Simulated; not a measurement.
# ScTe: the cost of one run

Program: an electronic-structure code. Level of theory: DFT PBE, scalar-relativistic, plane waves, PAW. These are calculated values, not measurements.

2 further runs of the same task are left out: 1 that didn't finish, 1 set aside as unsound or not needed.

### Step 1. The structure to begin with

Symmetry: Immm, No. 71, orthorhombic system. The conventional cell has a = 4.271 Å, b = 4.818 Å, c = 6.235 Å, α = 90.00°, β = 90.00°, γ = 90.00°. Sc (site symmetry mmm) is surrounded by 2 Te at 2.41 Å. Around Te (site symmetry mmm) lie 2 Sc at 2.41 Å.

As a file:

```cif
data_structure
_symmetry_space_group_name_H-M 'Immm'
_symmetry_Int_Tables_number 71
_cell_length_a 4.2715
_cell_length_b 4.8182
_cell_length_c 6.2347
_cell_angle_alpha 90.000
_cell_angle_beta 90.000
_cell_angle_gamma 90.000
_cell_volume 128.32
loop_
_atom_site_label
_atom_site_type_symbol
_atom_site_symmetry_multiplicity
_atom_site_Wyckoff_symbol
_atom_site_fract_x
_atom_site_fract_y
_atom_site_fract_z
_atom_site_occupancy
Sc1 Sc 2 d 0.50000 0.00000 0.50000 1
Te1 Te 2 a 0.00000 0.00000 0.00000 1
```

Recipe of the guess: random cell by space group and Wyckoff sites (Immm, No. 71). Its size is a rough estimate.

### Step 2. Probe: one point on a coarse mesh

input.yaml

```yaml
crystal:
  lattice:
    - [-2.13574998, 2.40910006, 3.11732933]
    - [2.13574998, -2.40910006, 3.11732933]
    - [2.13574998, 2.40910006, -3.11732933]
  atoms:
    - { symbol: Sc, position: [0.5, 0.0, 0.5] }
    - { symbol: Te, position: [0.0, 0.0, 0.0] }
basis:
  ecutwfc: 420
kpoints:
  mp_grid: { grid: [6, 6, 6] }
hamiltonian:
  xc: pbe
scf:
  occupations: { method: gaussian, width: 0.1 }
  lower_state_search: "off"
output:
  forces: true
  stress: true
  eigenvalues: true
```

Run with:

```sh
dft run input.yaml --threads 1 --pin off --max-ram 2560MiB --backend cpu --events-out ev --progress --plain --runs-dir out
```

**Question.** How long does this run take on 1 thread of AMD EPYC 9R45 (Zen 5), shared host, and how much memory does it need?

About 1.3 s, with a peak of 0.39 GiB.
